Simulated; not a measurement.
# CoSi2: relaxing cell and atoms, part 2 of 4

The task, for CoSi2: 4 runs in a chain (relaxing cell and atoms).

DFT PBE, scalar-relativistic, plane waves, PAW. The steps go on from the part before.

## 3. Relaxing cell and atoms

It takes the final geometry of step 2: the cell is strained.

The input, input.yaml:

```yaml
crystal:
  lattice:
    - [3.809702443, 0.0, 0.0]
    - [-1.9048512215, 3.2992990965, 0.0]
    - [0.0, 0.0, 9.2410817132]
  atoms:
    - { symbol: Si, position: [0.6666666667, 0.3333333333, 0.0834928984] }
    - { symbol: Co, position: [0.0, 0.0, 0.1666666667] }
    - { symbol: Si, position: [0.3333333333, 0.6666666667, 0.2498404349] }
    - { symbol: Si, position: [0.0, 0.0, 0.4168262317] }
    - { symbol: Co, position: [0.3333333333, 0.6666666667, 0.5] }
    - { symbol: Si, position: [0.6666666667, 0.3333333333, 0.5831737683] }
    - { symbol: Si, position: [0.3333333333, 0.6666666667, 0.7501595651] }
    - { symbol: Co, position: [0.6666666667, 0.3333333333, 0.8333333333] }
    - { symbol: Si, position: [0.0, 0.0, 0.9165071016] }
scf:
  occupations: { method: methfessel_paxton, width: 0.1 }
output:
  forces: true
  stress: true
  eigenvalues: true
kpoints:
  mp_grid: { grid: [18, 18, 6] }
hamiltonian:
  xc: pbe
relax:
  f_tol: 0.005
  adjacent_minimum: "off"
  cell: { stress_tol: 0.03, fix: [a, b, alpha, beta, gamma] }
```

Launch:

```bash
$ dft run input.yaml --threads 4 --pin off --max-ram 10240MiB --backend cpu --events-out ev --progress --plain --runs-dir out
```

The program printed:

```text
Warning: RAYON_NUM_THREADS=4 ignored (pool sized by the plan → 4); use --threads N
Engine: dft, x86_64-unknown-linux-gnu
Pseudopotentials: kind: paw
Pseudopotential: Si, paw, valence charge 4, recommended cutoff 420 eV (normal), Si.paw
Pseudopotential: Co, paw, valence charge 17, recommended cutoff 420 eV (normal), Co.paw
Functional definition: PBE
  parameter kappa = 0.804
  parameter beta = 0.06672455060314922
  exchange = pbe_x(kappa = kappa, mu = beta*pi^2/3)
  correlation = pbe_c(beta = beta)
Crystal: 9 atoms, lattice volume = 116.154 Å³
Basis set: ecut = 420 eV, 2275 PW (Γ), exchange–correlation on 54×54×128 points (8 copies of the dense FFT grid, shifted against one another)
Bands: 47, of which v1, the nominal top of the filled ones, is band 38 counted from 1 (37 counted from 0)
Symmetry: 36 space group operations
Space group: R-3m (ITA 166), of the structure as read, at distance tolerance 4.9e-5 Å
k-points: 202 of 1944
Non-local potential: Si, projectors of the file, l = 0: 2, l = 1: 2, l = 2: 2
Non-local potential: Co, projectors of the file, l = 0: 3, l = 1: 2, l = 2: 3, l = 3: 1
PAW form: soft (Blöchl's): semilocal exchange-correlation on the pseudo side does not see the compensation charge
PAW one-centre angular grid: Si, 110 points (default); XC on 64 Gauss nodes
PAW one-centre angular grid: Co, 590 points (default); XC on 64 Gauss nodes
Initial density: superposition of atomic densities (neutral atoms: chi_scale 0, normalization atom), corrected by the library's trained network
Initial wavefunctions: pseudopotential atomic-orbital guess
Functional: x = pbe(κ = 0.804, μ = 0.2195149727645171), c = pbe(β = 0.06672455060314922)
SCF iter   1: F=—  HF=-19197.516935 eV  |F-HF|=—  |Δ(HF+E_count)|=         —  Δρ=5.09e-3  dr2=3.02e-2  ethr=1.77e-3  ⟨swp⟩=7.5  Hψ=40011  notcnv=0  defer=45
preconditioner: auto → Kerker (q_TF=auto, 2.536 Å⁻¹)  [metal: Δε(μ)=0.010 eV  Ē_g=7.103 eV  σ=0.100 eV  W_gap=0.08  n_scr=36 (ndim 8)  ℏωp=24.6 eV  f_vac=0.003  D(μ)=2.87/eV (n_scr^D=24)]
SCF iter   2: F=—  HF=-19197.516399 eV  |F-HF|=—  |Δ(HF+E_count)|=   5.35e-4  S|Δr|=    0.00e0  Δρ=3.69e-3  dr2=1.79e-2  ethr=4.02e-5  ⟨swp⟩=1.9  Hψ=13227  notcnv=0  defer=65
SCF iter   3: F=—  HF=-19197.517354 eV  |F-HF|=—  |Δ(HF+E_count)|=   9.55e-4  S|Δr|=    0.00e0  Δρ=4.82e-3  dr2=1.74e-2  ethr=2.39e-5  ⟨swp⟩=2.0  Hψ=12873  notcnv=0  defer=65
SCF iter   4: F=—  HF=-19197.516119 eV  |F-HF|=—  |Δ(HF+E_count)|=   1.24e-3  S|Δr|=    0.00e0  Δρ=2.25e-3  dr2=4.01e-3  ethr=2.32e-5  ⟨swp⟩=1.0  Hψ=8879  notcnv=0  defer=65
SCF iter   5: F=—  HF=-19197.515903 eV  |F-HF|=—  |Δ(HF+E_count)|=   2.17e-4  S|Δr|=    0.00e0  Δρ=9.28e-4  dr2=7.01e-4  ethr=5.34e-6  ⟨swp⟩=1.0  Hψ=8879  notcnv=0  defer=65
SCF iter   6: F=—  HF=-19197.515862 eV  |F-HF|=—  |Δ(HF+E_count)|=   4.01e-5  S|Δr|=    0.00e0  Δρ=1.20e-4  dr2=1.39e-5  ethr=9.35e-7  ⟨swp⟩=2.1  Hψ=10927  notcnv=0  defer=65
SCF iter   7: F=—  HF=-19197.515815 eV  |F-HF|=—  |Δ(HF+E_count)|=   4.72e-5  S|Δr|=    0.00e0  Δρ=3.50e-5  dr2=1.17e-6  ethr=1.85e-8  ⟨swp⟩=2.0  Hψ=13906  notcnv=0  defer=65
SCF iter   8: F=-19197.515815 eV  HF=-19197.515815 eV  |F-HF|=5.35e-8  |Δ(HF+E_count)|=   2.65e-8  S|Δr|=    0.00e0  Δρ=8.88e-6  dr2=5.78e-8  ethr=1.33e-10  ⟨swp⟩=9.5  Hψ=45015  notcnv=0
SCF 1 converged in 8 iterations: F = -19197.515815 eV  dr2 = 5.78e-8
relax step   1: F+E_penalty+E_count = -19197.51581523 eV  Δ(F+E_penalty+E_count) = +0.000e0 eV  max|allowed force component| = 9.560e-2 eV/Å  Δτ_max = 0.0000 Å  P = -1.032 GPa  Ω = 116.154 Å³  fix = [a, b, alpha, beta, gamma]  reactions: a -1.940, b -1.940 GPa  (8 SCF iters, dr2 threshold 1.00e-7 eV, accepted)
Crystal: 9 atoms, lattice volume = 116.192 Å³
Initial density: handed on by an earlier stage of this run
Initial wavefunctions: those handed on with the density
iter 1 solved again at ethr=1.25e-7 eV; its pass at ethr=3.10e-3 eV (dr2=9.36e-5 eV) is discarded
SCF iter   1: F=—  HF=-19197.517357 eV  |F-HF|=—  |Δ(HF+E_count)|=         —  Δρ=2.67e-4  dr2=1.08e-4  ethr=1.25e-7  ⟨swp⟩=2.4  Hψ=39556  notcnv=0
preconditioner: auto → Kerker (q_TF=auto, 2.536 Å⁻¹)  [metal: Δε(μ)=0.002 eV  Ē_g=7.109 eV  σ=0.100 eV  W_gap=0.02  n_scr=36 (ndim 8)  ℏωp=24.6 eV  f_vac=0.000  D(μ)=2.82/eV (n_scr^D=24)]
SCF iter   2: F=—  HF=-19197.517290 eV  |F-HF|=—  |Δ(HF+E_count)|=   6.63e-5  S|Δr|=    0.00e0  Δρ=1.64e-4  dr2=4.14e-5  ethr=1.25e-7  ⟨swp⟩=1.0  Hψ=9500  notcnv=0
SCF iter   3: F=-19197.517276 eV  HF=-19197.517276 eV  |F-HF|=8.73e-8  |Δ(HF+E_count)|=   1.39e-5  S|Δr|=    0.00e0  Δρ=1.50e-5  dr2=2.27e-7  ethr=1.20e-9  ⟨swp⟩=5.4  Hψ=46970  notcnv=0
SCF 2 converged in 3 iterations: F = -19197.517276 eV  dr2 = 2.27e-7
relax step   2: F+E_penalty+E_count = -19197.51727633 eV  Δ(F+E_penalty+E_count) = -1.461e-3 eV  max|allowed force component| = 6.152e-2 eV/Å  Δτ_max = 0.0028 Å  P = -1.095 GPa  Ω = 116.192 Å³  energy of the carried Pulay correction = -1.622e-5 eV  fix = [a, b, alpha, beta, gamma]  reactions: a -1.849, b -1.849 GPa  (3 SCF iters, dr2 threshold 9.00e-7 eV, accepted)
Crystal: 9 atoms, lattice volume = 116.138 Å³
iter 1 solved again at ethr=4.55e-7 eV; its pass at ethr=3.10e-3 eV (dr2=3.41e-4 eV) is discarded
SCF iter   1: F=—  HF=-19197.518499 eV  |F-HF|=—  |Δ(HF+E_count)|=         —  Δρ=5.42e-4  dr2=3.72e-4  ethr=4.55e-7  ⟨swp⟩=2.4  Hψ=40122  notcnv=0
preconditioner: auto → Kerker (q_TF=auto, 2.537 Å⁻¹)  [metal: Δε(μ)=0.003 eV  Ē_g=7.110 eV  σ=0.100 eV  W_gap=0.02  n_scr=36 (ndim 8)  ℏωp=24.6 eV  f_vac=0.000  D(μ)=2.78/eV (n_scr^D=24)]
SCF iter   2: F=—  HF=-19197.518386 eV  |F-HF|=—  |Δ(HF+E_count)|=   1.13e-4  S|Δr|=    0.00e0  Δρ=3.28e-4  dr2=1.42e-4  ethr=4.55e-7  ⟨swp⟩=1.0  Hψ=9494  notcnv=0
SCF iter   3: F=—  HF=-19197.518344 eV  |F-HF|=—  |Δ(HF+E_count)|=   4.20e-5  S|Δr|=    0.00e0  Δρ=3.46e-5  dr2=1.11e-6  ethr=1.90e-7  ⟨swp⟩=2.0  Hψ=14182  notcnv=0
SCF iter   4: F=-19197.518343 eV  HF=-19197.518344 eV  |F-HF|=5.26e-8  |Δ(HF+E_count)|=   2.49e-7  S|Δr|=    0.00e0  Δρ=1.16e-5  dr2=1.06e-7  ethr=5.73e-10  ⟨swp⟩=6.8  Hψ=38912  notcnv=0
SCF 3 converged in 4 iterations: F = -19197.518343 eV  dr2 = 1.06e-7
relax step   3: F+E_penalty+E_count = -19197.51834347 eV  Δ(F+E_penalty+E_count) = -1.067e-3 eV  max|allowed force component| = 1.152e-3 eV/Å  Δτ_max = 0.0062 Å  P = -1.017 GPa  Ω = 116.138 Å³  energy of the carried Pulay correction = +7.052e-6 eV  fix = [a, b, alpha, beta, gamma]  reactions: a -1.559, b -1.559 GPa  (4 SCF iters, dr2 threshold 4.30e-7 eV, accepted)
Crystal: 9 atoms, lattice volume = 116.174 Å³
iter 1 solved again at ethr=1.13e-9 eV; its pass at ethr=3.10e-3 eV (dr2=8.48e-7 eV) is discarded
SCF iter   1: F=—  HF=-19197.518378 eV  |F-HF|=—  |Δ(HF+E_count)|=         —  Δρ=4.78e-5  dr2=1.05e-6  ethr=1.13e-9  ⟨swp⟩=3.1  Hψ=47596  notcnv=0
preconditioner: auto → Kerker (q_TF=auto, 2.536 Å⁻¹)  [metal: Δε(μ)=0.001 eV  Ē_g=7.109 eV  σ=0.100 eV  W_gap=0.01  n_scr=36 (ndim 8)  ℏωp=24.6 eV  f_vac=0.000  D(μ)=2.78/eV (n_scr^D=24)]
SCF iter   2: F=—  HF=-19197.518334 eV  |F-HF|=—  |Δ(HF+E_count)|=   4.39e-5  S|Δr|=    0.00e0  Δρ=2.50e-5  dr2=4.17e-7  ethr=1.13e-9  ⟨swp⟩=2.4  Hψ=14607  notcnv=0
SCF iter   3: F=—  HF=-19197.518334 eV  |F-HF|=—  |Δ(HF+E_count)|=   2.58e-8  S|Δr|=    0.00e0  Δρ=7.83e-6  dr2=8.35e-8  ethr=5.57e-10  ⟨swp⟩=1.0  Hψ=9494  notcnv=0
SCF iter   4: F=—  HF=-19197.518334 eV  |F-HF|=—  |Δ(HF+E_count)|=   7.61e-9  S|Δr|=    0.00e0  Δρ=2.85e-6  dr2=1.23e-8  ethr=1.11e-10  ⟨swp⟩=2.0  Hψ=14640  notcnv=0
SCF iter   5: F=-19197.518334 eV  HF=-19197.518334 eV  |F-HF|=3.46e-10  |Δ(HF+E_count)|=   1.48e-9  S|Δr|=    0.00e0  Δρ=1.56e-6  dr2=2.44e-9  ethr=1.46e-11  ⟨swp⟩=4.1  Hψ=29507  notcnv=0
SCF 4 converged in 5 iterations: F = -19197.518334 eV  dr2 = 2.44e-9
relax step   4: F+E_penalty+E_count = -19197.51833429 eV  Δ(F+E_penalty+E_count) = +9.177e-6 eV  max|allowed force component| = 1.542e-4 eV/Å  Δτ_max = 0.0004 Å  P = -1.072 GPa  Ω = 116.174 Å³  energy of the carried Pulay correction = -8.670e-6 eV  fix = [a, b, alpha, beta, gamma]  reactions: a -1.598, b -1.598 GPa  (5 SCF iters, dr2 threshold 1.10e-8 eV, accepted)
Initial wavefunctions: pseudopotential atomic-orbital guess (no wavefunctions were taken with the density)
iter 1 solved again at ethr=4.50e-6 eV; its pass at ethr=3.10e-3 eV (dr2=3.37e-3 eV) is discarded
SCF iter   1: F=—  HF=-19197.518391 eV  |F-HF|=—  |Δ(HF+E_count)|=         —  Δρ=2.67e-6  dr2=7.58e-9  ethr=4.50e-6  ⟨swp⟩=2.9  Hψ=59409  notcnv=0
eigensolver tolerance schedule: the retry pair's looser diagonalisation over-reported the residual by 444880.09 of it (diagonalisation noise at an unbounded share of the residual, at the tolerance the schedule requests for it); recorded, not acted on — ethr = c·dr2/N_el stays at c = 1.0e-1
preconditioner: auto → Kerker (q_TF=auto, 2.536 Å⁻¹)  [metal: Δε(μ)=0.001 eV  Ē_g=7.110 eV  σ=0.100 eV  W_gap=0.01  n_scr=36 (ndim 8)  ℏωp=24.6 eV  f_vac=0.000  D(μ)=2.78/eV (n_scr^D=24)]
SCF iter   2: F=—  HF=-19197.518346 eV  |F-HF|=—  |Δ(HF+E_count)|=   4.51e-5  S|Δr|=    0.00e0  Δρ=1.27e-6  dr2=6.78e-10  ethr=1.01e-11  ⟨swp⟩=3.9  Hψ=27494  notcnv=0
SCF iter   3: F=—  HF=-19197.518346 eV  |F-HF|=—  |Δ(HF+E_count)|=  1.46e-10  S|Δr|=    0.00e0  Δρ=6.63e-7  dr2=2.79e-10  ethr=1.00e-12  ⟨swp⟩=1.0  Hψ=9494  notcnv=0
SCF iter   4: F=—  HF=-19197.518346 eV  |F-HF|=—  |Δ(HF+E_count)|=  1.67e-10  S|Δr|=    0.00e0  Δρ=2.45e-7  dr2=3.89e-11  ethr=1.00e-12  ⟨swp⟩=1.9  Hψ=9834  notcnv=0
SCF iter   5: F=-19197.518346 eV  HF=-19197.518346 eV  |F-HF|=1.46e-11  |Δ(HF+E_count)|=  1.46e-11  S|Δr|=    0.00e0  Δρ=1.96e-7  dr2=2.50e-11  ethr=1.00e-12  ⟨swp⟩=6.3  Hψ=32476  notcnv=0
SCF 5 converged in 5 iterations: F = -19197.518346 eV  dr2 = 2.50e-11
relax step   5: F+E_penalty+E_count = -19197.51834629 eV  Δ(F+E_penalty+E_count) = -1.200e-5 eV  max|allowed force component| = 1.553e-4 eV/Å  Δτ_max = 0.0000 Å  P = -1.072 GPa  Ω = 116.174 Å³  fix = [a, b, alpha, beta, gamma]  reactions: a -1.598, b -1.598 GPa  stress off target by 2.14e-2 GPa on what of the cell is left free  SCF on the basis re-selected at this cell (its energy is not comparable with the rows above)  (5 SCF iters)
basis re-selected at this cell: Δ(F+E_penalty+E_count) = -1.200e-5 eV, ΔP = +0.000 GPa vs the last step (what re-selecting the basis moved, of the pressure what is left beyond the Pulay correction that the steps carried, after the strain that the cell walked since its last selection, with what the two solves' SCF thresholds leave and, on support functions, any second-order correction that the steps lacked; it is no measure of the basis error at this ecutwfc). This SCF's stress stands 2.14e-2 GPa from its target on what of the cell is left free (relax.cell.stress_tol is 3.00e-2 GPa) and its largest allowed force component is 1.55e-4 eV/Å (relax.f_tol is 5.00e-3 eV/Å): within both
SCF converged after 5 iterations
Stability not checked: this state was not tested for a lower state beside it, because cold or Methfessel-Paxton smearing, or corrected tetrahedra, fill the levels in a way that the test cannot read (fill_not_monotonic; see scf.lower_state_search)
Free energy (F): -19197.518346 eV
Harris-Foulkes:  -19197.518346 eV  (|F-HF|=1.46e-11)
Internal energy: -19197.519396 eV  (E = F + TS)
E sigma→0 (E₀):  -19197.518609 eV
Entropy (-TS):   0.001050 eV (0.117 meV/atom)
Fermi energy:    12.752568 eV
--- Per-component energies (eV) ---
  E_band       = -860.633519
  E_kinetic    = 1640.539324
  E_local      = -12315.985595  (includes V_loc(G=0)·N_el)
  E_nonlocal   = 1503.420460
  E_hartree    = 5356.768142
  E_xc         = -821.538474
  E_vxc        = -914.754443  (∫ρ·V_xc dr)
  E_paw        = -7624.020172  (= ΣΔE_a)
  E_vpaw       = -1487.389590  (= ΣTr[D̂ρ^β])
  E_aug_tail   = 0.000476  (compensation charges beyond the density's cutoff)
  E_ewald      = -6936.703557
  E_smearing   = 0.001050  (= −TS)
  E_closure    = 0.000000  (closes the sum)
  Σ components = -19197.518346   (vs F -19197.518346, Δ=0.00e0)
--- Forces (eV/Å), atoms counted from 1 ---
  atom   1  Si     0.00000000    -0.00000000    -0.00015534
  atom   2  Co    -0.00000000     0.00000000     0.00000000
  atom   3  Si    -0.00000000     0.00000000     0.00015534
  atom   4  Si     0.00000000    -0.00000000    -0.00015534
  atom   5  Co    -0.00000000     0.00000000     0.00000000
  atom   6  Si    -0.00000000     0.00000000     0.00015534
  atom   7  Si     0.00000000    -0.00000000    -0.00015534
  atom   8  Co     0.00000000    -0.00000000     0.00000000
  atom   9  Si    -0.00000000     0.00000000     0.00015534
  max |Σ_I F_I| component: 1.23e-17 eV/Å
--- Stress (GPa, compression-positive) ---
       -1.597518      -0.000000       0.000000
       -0.000000      -1.597518      -0.000000
       -0.000000      -0.000000      -0.021363
  P = ⅓ Tr σ = -1.0721 GPa (-10.721 kbar)
--- Band table (eV; the first three rows and the last of 202) ---
  k-point 0: bands = ["-81.9872", "-81.9872", "-81.9872", "-45.3024", "-45.3024", "-45.3024", "-45.3024", "-45.3021", "-45.3021", "-45.3009", "-45.3009", "-45.2991", "-0.3238", "1.3290", "1.3290", "5.6675", "5.6675", "8.6867", "8.6867", "8.7422", "9.0816", "9.0816", "9.0816", "9.0816", "10.7994", "10.7994", "10.7994", "10.7994", "10.8761", "10.8761", "11.1827", "11.1827", "13.1846", "13.1846", "13.1846", "13.1846", "13.4244", "15.2177", "15.2177", "16.1056", "16.1056", "16.1288", "16.1288", "16.2085", "16.3003", "16.3003", "16.3003"]
  k-point 1: bands = ["-81.9872", "-81.9872", "-81.9872", "-45.3025", "-45.3025", "-45.3024", "-45.3024", "-45.3022", "-45.3022", "-45.3012", "-45.3005", "-45.2992", "-0.2765", "0.8351", "1.8960", "4.8819", "6.4362", "8.6219", "8.7033", "8.7033", "9.0055", "9.0055", "9.1334", "9.1334", "10.7377", "10.7377", "10.8509", "10.8611", "10.8611", "10.9255", "10.9255", "11.6605", "12.7420", "12.7420", "13.4980", "13.6690", "13.6690", "15.0307", "15.2420", "15.2903", "15.6208", "15.6208", "16.1832", "16.1832", "16.4785", "16.4785", "16.6273"]
  k-point 2: bands = ["-81.9873", "-81.9872", "-81.9872", "-45.3025", "-45.3025", "-45.3023", "-45.3023", "-45.3022", "-45.3022", "-45.3014", "-45.3001", "-45.2994", "-0.1353", "0.4233", "2.5130", "4.1244", "7.1519", "8.2848", "8.7514", "8.7514", "8.9148", "8.9148", "9.1607", "9.1607", "10.6567", "10.7357", "10.7357", "10.8213", "10.8213", "11.0827", "11.0827", "12.2844", "12.3917", "12.3917", "13.5546", "14.1663", "14.1663", "14.4412", "14.7358", "15.1398", "15.1398", "15.2988", "16.1174", "16.1174", "16.7228", "16.7228", "16.9784"]
  k-point 201: bands = ["-81.9872", "-81.9872", "-81.9872", "-45.3037", "-45.3037", "-45.3037", "-45.3034", "-45.3034", "-45.3034", "-45.3000", "-45.3000", "-45.3000", "3.9781", "3.9781", "3.9781", "4.2280", "4.2280", "4.2280", "7.5774", "7.5774", "7.5774", "7.7285", "7.7285", "7.7285", "10.0405", "10.0405", "10.0405", "10.6156", "10.6156", "10.6156", "11.0045", "11.0045", "11.0045", "11.5471", "11.5471", "11.5471", "12.1387", "12.1387", "12.1387", "15.8039", "15.8039", "15.8039", "16.3808", "16.3808", "16.3808", "19.5120", "19.5120"]
--- Relaxed structure (4 steps of the walk, 4 accepted, 1 SCFs on fresh bases) ---
  F+E_penalty+E_count = -19197.51834629 eV   max|allowed force component| = 1.553e-4 eV/Å   (the final SCF, on the basis selected at the relaxed cell)
  cell:  # Å, volume = 116.1743 Å³
    - [3.809702443001364, -5.246097103174743e-98, -1.4265484632084685e-126]
    - [-1.904851221500682, 3.2992990964988187, 2.395619990162083e-126]
    - [-3.4603361059252734e-126, 4.712120414055975e-126, 9.242666485104934]
  atoms:
    - { symbol: Si, position: [0.6666666666666666, 0.3333333333333333, 0.08443091301021874] }
    - { symbol: Co, position: [-3.343376340395273e-37, 6.954422824756881e-35, 0.16666666666666666] }
    - { symbol: Si, position: [0.3333333333333333, 0.6666666666666666, 0.24890242032311452] }
    - { symbol: Si, position: [-1.0878862817783156e-34, -2.288113209181668e-34, 0.4177642463435521] }
    - { symbol: Co, position: [0.3333333333333333, 0.6666666666666666, 0.49999999999999994] }
    - { symbol: Si, position: [0.6666666666666666, 0.3333333333333333, 0.5822357536564478] }
    - { symbol: Si, position: [0.3333333333333333, 0.6666666666666666, 0.7510975796768853] }
    - { symbol: Co, position: [0.6666666666666666, 0.3333333333333333, 0.8333333333333331] }
    - { symbol: Si, position: [2.258136000578858e-34, 2.381799734282021e-34, 0.915569086989781] }
```

Wall time 54 s (4 threads of Intel Xeon 6975P-C (Granite Rapids), shared host); peak memory 1.1 GiB.

Step by step:

| step | energy from step 1 (eV/cell) | largest force component (eV/Å) | pressure (GPa) | volume (Å³) |
| --- | --- | --- | --- | --- |
| 1 | 0.0000 | 0.0956 | -1.03 | 116.15 |
| 2 | -0.0015 | 0.0615 | -1.09 | 116.19 |
| 3 | -0.0025 | 0.0012 | -1.02 | 116.14 |
| 4 | -0.0025 | 0.0002 | -1.07 | 116.17 |
| 5 | -0.0025 | 0.0002 | -1.07 | 116.17 |

Step 1 is the start. Step 5 repeats the geometry before it on a plane-wave basis chosen anew for that cell, so its energy need not be comparable with the rows above.

|  | before | after | change |
| --- | --- | --- | --- |
| a (Å) | 3.810 | 3.810 | 0.0 % |
| b (Å) | 3.810 | 3.810 | 0.0 % |
| c (Å) | 9.241 | 9.243 | 0.0 % |
| volume (Å³/atom) | 12.91 | 12.91 | 0.0 % |
| shortest distance (Å) | 2.312 | 2.321 | +0.4 % |
| space group (0.01 Å) | R-3m | R-3m | same |

Forces and stress were held to the start's 36 operations: a distortion of lower symmetry was not tested.

(Part 2 of 4 ends here.)
